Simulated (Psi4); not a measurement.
# ZrCl4 (zirconium tetrachloride): HSE06/def2-SVP (core potential)

Aim: the vertical singlet–triplet gap of ZrCl4 (zirconium tetrachloride) at HSE06/def2-SVP (core potential), from 2 runs. 

The results are computed with Psi4 1.11.

12 further runs of the same task are left out: 11 that didn't finish, 1 set aside as unsound or not needed.

### Step 1. Starting point

ZrCl4: 5 atoms, total charge 0, spin state singlet. As SMILES, `Cl[Zr](Cl)(Cl)Cl`. Geometry: relaxed at PBE0-D4/def2-TZVP.

Bond lengths: Cl1–Zr2 2.316 Å, Zr2–Cl3 2.316 Å, Zr2–Cl4 2.316 Å, Zr2–Cl5 2.316 Å. Angles: Cl1–Zr2–Cl3 109.5°, Cl1–Zr2–Cl4 109.5°, Cl1–Zr2–Cl5 109.5°, Cl3–Zr2–Cl4 109.5°, Cl3–Zr2–Cl5 109.5°, Cl4–Zr2–Cl5 109.5°.

### Step 2. The energy at HSE06/def2-SVP (core potential)

Contents of cl4zr.py:

```python
import psi4

psi4.set_memory(2200000000)
psi4.set_num_threads(1)
psi4.core.set_output_file('psi4.out', False)

mol = psi4.geometry("""
0 1
Cl    -0.109970    -0.230800     2.301810
Zr     0.000020     0.000000    -0.000020
Cl     1.545400    -1.499220    -0.853260
Cl    -2.081750    -0.430080    -0.919260
Cl     0.646280     2.160110    -0.529270
symmetry c1
""")

options = {'basis': 'def2-SVP', 'reference': 'rks', 'puream': True, 'e_convergence': 1e-09, 'd_convergence': 1e-08, 'scf_type': 'pk', 'dft_radial_points': 99, 'dft_spherical_points': 590}
psi4.set_options(options)

e, wfn = psi4.energy("hse06", molecule=mol, return_wfn=True)
psi4.oeprop(wfn, "LOWDIN_CHARGES", "DIPOLE", "MAYER_INDICES")
print('E =', round(e, 9))
```

Launch:

```
$ python cl4zr.py
```

psi4.out:

```text
[...]
    !!!  WARNING: ECP capability is in beta. Please check occupations closely.  !!!
[...]
  Running in c1 symmetry.
[...]
  Nuclear repulsion =  429.068127939897408
[...]
  Multiplicity = 1
[...]
  Nalpha       = 40
  Nbeta        = 40
[...]
    Number of basis functions: 103
[...]
   @RKS iter   1: -1886.94589783013430   -5.08655e-01   4.64669e-03 ADIIS/DIIS
[...]
   @RKS iter  11: -1887.06196113901069   -2.84217e-11   9.71577e-09 DIIS
[...]
    Orbital Energies [Eh]
    ---------------------
    Doubly Occupied:
       1A   -101.690911     2A   -101.690865     3A   -101.690865
       4A   -101.690863     5A     -9.536498     6A     -9.536473
       7A     -9.536472     8A     -9.536471     9A     -7.270846
      10A     -7.270825    11A     -7.270823    12A     -7.270822
      13A     -7.268564    14A     -7.268564    15A     -7.268549
      16A     -7.268548    17A     -7.268547    18A     -7.268533
      19A     -7.268532    20A     -7.268531    21A     -2.222411
      22A     -1.349125    23A     -1.349125    24A     -1.349124
      25A     -0.840336    26A     -0.829416    27A     -0.829414
      28A     -0.829413    29A     -0.405458    30A     -0.398877
      31A     -0.398876    32A     -0.398874    33A     -0.382481
      34A     -0.382481    35A     -0.362129    36A     -0.362128
[...]
  @RKS Final Energy: -1887.06196113901069
   => Energetics <=
    Nuclear Repulsion Energy =            429.0681279398974084
    One-Electron Energy =               -3475.1873199450860739
    Two-Electron Energy =                1249.8139060413723200
    DFT Exchange-Correlation Energy =     -90.7566751751941467
    Empirical Dispersion Energy =           0.0000000000000000
    VV10 Nonlocal Energy =                  0.0000000000000000
    Total Energy =                      -1887.0619611390106911
[...]
 Multipole Moments:
 ------------------------------------------------------------------------------------
     Multipole            Electronic (a.u.)      Nuclear  (a.u.)        Total (a.u.)
 ------------------------------------------------------------------------------------
 L = 1.  Multiply by 2.5417464519 to convert [e a0] to [Debye]
 Dipole X            :          0.0011031           -0.0010942            0.0000089
 Dipole Y            :         -0.0000935            0.0000912           -0.0000023
 Dipole Z            :         -0.0009453            0.0009118           -0.0000335
 Magnitude           :                                                    0.0000347
[...]
```

The script printed:

```text
E = -1887.061961139
```

Wall time 38 s (1 thread of Intel Xeon Platinum 8259CL at 2.50GHz (Skylake/Cascade Lake), shared host); peak memory 1.1 GiB.

### Step 3. The triplet: energy and gradient at UHSE06/def2-SVP (core potential)

Contents of job.dat:

```
memory 2200 mb

molecule geom {
  0 3
  Cl    -0.20781318    -0.43614879     4.34979049
  Zr     0.00003779     0.00000000    -0.00003779
  Cl     2.92038275    -2.83311520    -1.61242771
  Cl    -3.93393736    -0.81273341    -1.73714964
  Cl     1.22129220     4.08201630    -1.00017535
  units bohr
  symmetry c1
  no_reorient
  no_com
}

set {
  basis                def2-SVP
  reference            uks
  puream               true
  e_convergence        1e-09
  d_convergence        1e-08
  scf_type             pk
  dft_radial_points    99
  dft_spherical_points 590
  maxiter              100
}

e_tot, wfn = gradient('hse06', return_wfn=True)
oeprop(wfn, 'MAYER_INDICES', 'LOWDIN_CHARGES', 'MULLIKEN_CHARGES')
```

Launch:

```
$ psi4 job.dat job.out -n 1
```

job.out, shortened:

```text
[...]
  Running in c1 symmetry.
[...]
  Nuclear repulsion =  429.068128173606567
[...]
  Multiplicity = 3
[...]
  Nalpha       = 41
  Nbeta        = 39
[...]
    Number of basis functions: 103
[...]
   @UKS iter   1: -1886.72928321791278   -2.65210e-01   4.51129e-03 ADIIS/DIIS
[...]
   @UKS iter  34: -1886.86321397039228   -9.00400e-11   8.76020e-09 DIIS
[...]
   @S^2 Observed:                2.005397845E+00
[...]
  @UKS Final Energy: -1886.86321397039228
   => Energetics <=
    Nuclear Repulsion Energy =            429.0681281736065671
    One-Electron Energy =               -3475.6129634258045371
    Two-Electron Energy =                1250.4891957509059921
    DFT Exchange-Correlation Energy =     -90.8075744691002029
    Empirical Dispersion Energy =           0.0000000000000000
    VV10 Nonlocal Energy =                  0.0000000000000000
    Total Energy =                      -1886.8632139703922803
[...]
 Multipole Moments:
 ------------------------------------------------------------------------------------
     Multipole            Electronic (a.u.)      Nuclear  (a.u.)        Total (a.u.)
 ------------------------------------------------------------------------------------
 L = 1.  Multiply by 2.5417464519 to convert [e a0] to [Debye]
 Dipole X            :          0.0008321           -0.0008315            0.0000006
 Dipole Y            :         -0.0002795            0.0003213            0.0000418
 Dipole Z            :         -0.0001751            0.0001890            0.0000139
 Magnitude           :                                                    0.0000440
[...]
  -Total Gradient:
     Atom            X                  Y                   Z
    ------   -----------------  -----------------  -----------------
       1        0.000992365882     0.004558015559    -0.037392978999
       2       -0.000009702568     0.000001754417     0.000008135320
       3       -0.025352341174     0.024763447456     0.012803714785
       4        0.033911111521     0.005936291746     0.015389699962
       5       -0.009499085728    -0.035289837584     0.009215892214
[...]
  Mulliken Charges: (a.u.)
   Center  Symbol    Alpha    Beta     Spin     Total
       1    CL     8.71942  8.42823  0.29119 -0.14764
       2    ZR     6.12237  5.28701  0.83536  0.59063
       3    CL     8.71941  8.42827  0.29113 -0.14768
       4    CL     8.71940  8.42825  0.29116 -0.14765
[...]
```

Run time: 2.2 min. Hardware: 1 thread of Intel Xeon Platinum 8259CL at 2.50GHz (Skylake/Cascade Lake), shared host; peak memory 1.1 GiB.

### Step 4. Summary of results

At HSE06/def2-SVP (core potential):

```
                                        quantity           value
                           singlet: total energy  -1887.06196 Eh
                          singlet: dipole moment          0.00 D
                            singlet: HOMO energy        -9.31 eV
                            singlet: LUMO energy        -3.00 eV
                          singlet: HOMO–LUMO gap         6.32 eV
                           triplet: total energy  -1886.86321 Eh
                          triplet: dipole moment          0.00 D
     triplet: HOMO energy (highest over α and β)        -3.80 eV
                                   triplet: ⟨S²⟩           2.005
               triplet: largest force on an atom      1.939 eV/Å
vertical energy of the triplet above the singlet        5.408 eV
```

At this shape the triplet lies 5.41 eV (522 kJ/mol) above the singlet.
